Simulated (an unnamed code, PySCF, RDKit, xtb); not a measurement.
**C3H12BNSi: ranking a sample of isomers**

A sample of isomers of C3H12BNSi is drawn. Aim: find which of them has the lowest free energy at 298.15 K, then its properties. The sample is small against all isomers, and the most stable one of this formula need not be in it.

The funnel: GFN2-xTB relaxations, single points with a density functional, relaxations at B3LYP/def2-SVP, harmonic vibrations (at GFN2-xTB), and a last energy at a higher level. All values are calculated.

**1. Drawing up candidates**

Isomers were taken from a list of plausible structures; this is a sample, not all of them. That gives 14 candidates.

```
label                        SMILES     spin
 c015                 CCBN(C)[SiH3]  singlet
 c098                 CBN([SiH3])CC  singlet
 c113      C=C([SiH3])[BH2-][NH2+]C  singlet
 c159                 CN[SiH2]B(C)C  singlet
 c280             CC[C@H]([SiH3])BN  singlet
 c319  C[C@]1([SiH3])C[BH2-][NH2+]1  singlet
 c381                 B[Si](C)(C)NC  singlet
 c402                 BN[SiH2]C(C)C  singlet
 c474       C[Si]1(C)C[BH2-][NH2+]1  singlet
 c478                   CB[SiH2]NCC  singlet
 c509        [BH3-][NH2+]C[SiH2]C=C  singlet
 c771                 CN(C)BC[SiH3]  singlet
 c920      [BH3-][N@H+](C)[SiH2]C=C  singlet
 c963     CC1(C)[NH2+][BH2-][SiH2]1  singlet
```

Candidates are built by distance geometry, with a force field where one applies, in up to four conformers (letters a to d).

Q: Predict the outcome of this search (final energies at CCSD(T)/def2-SVP + MP2/def2-TZVPP - MP2/def2-SVP).

| quantity | value |
| --- | --- |
| lowest structure found | BN[SiH2]C(C)C, singlet |
| next finalist | CBN([SiH3])CC, singlet, 2.8 kcal/mol higher in G |
| share at equilibrium, among the finalists | 99.1 % |
| dipole moment (PBE0/def2-SVPD) | 2.04 D |
| HOMO energy (PBE0/def2-SVPD) | -7.86 eV |
| LUMO energy (PBE0/def2-SVPD) | -0.09 eV |
| HOMO–LUMO gap (PBE0/def2-SVPD) | 7.77 eV |
| lowest excitation (TD-PBE0/def2-SVPD) | 6.69 eV (f = 0.024) |
| strongest of the states computed, same level | 6.96 eV (f = 0.145) |
| lowest triplet excitation, same level, Tamm-Dancoff | 5.74 eV |
| vertical ionisation energy | 9.62 eV |
| vertical electron affinity | -1.46 eV (unbound: the value depends on the basis) |
| vertical triplet less singlet | +5.87 eV |

`BN[SiH2]C(C)C` comes out lowest. The margin, 2.8 kcal/mol, is modest. HF/STO-3G, r2SCAN-D4/def2-SVP, B3LYP/def2-SVP, HF/def2-SVP and MP2/def2-SVP already put its bonding pattern lowest among the structures in one piece; GFN2-xTB favours the singlet CBN([SiH3])CC. 3 minima inside the window were never screened. The search is not exhaustive (a finite list of starts, one conformer a finalist), so a lower isomer can't be ruled out. Only 14 drawn patterns were tried, so whole families of isomers are missing, and the result ranks this sample alone.

Hardware: 90 of the runs behind this (inputs of 18 atoms), on 4 threads of Arm Neoverse V1. One program was a development build of the unnamed code.
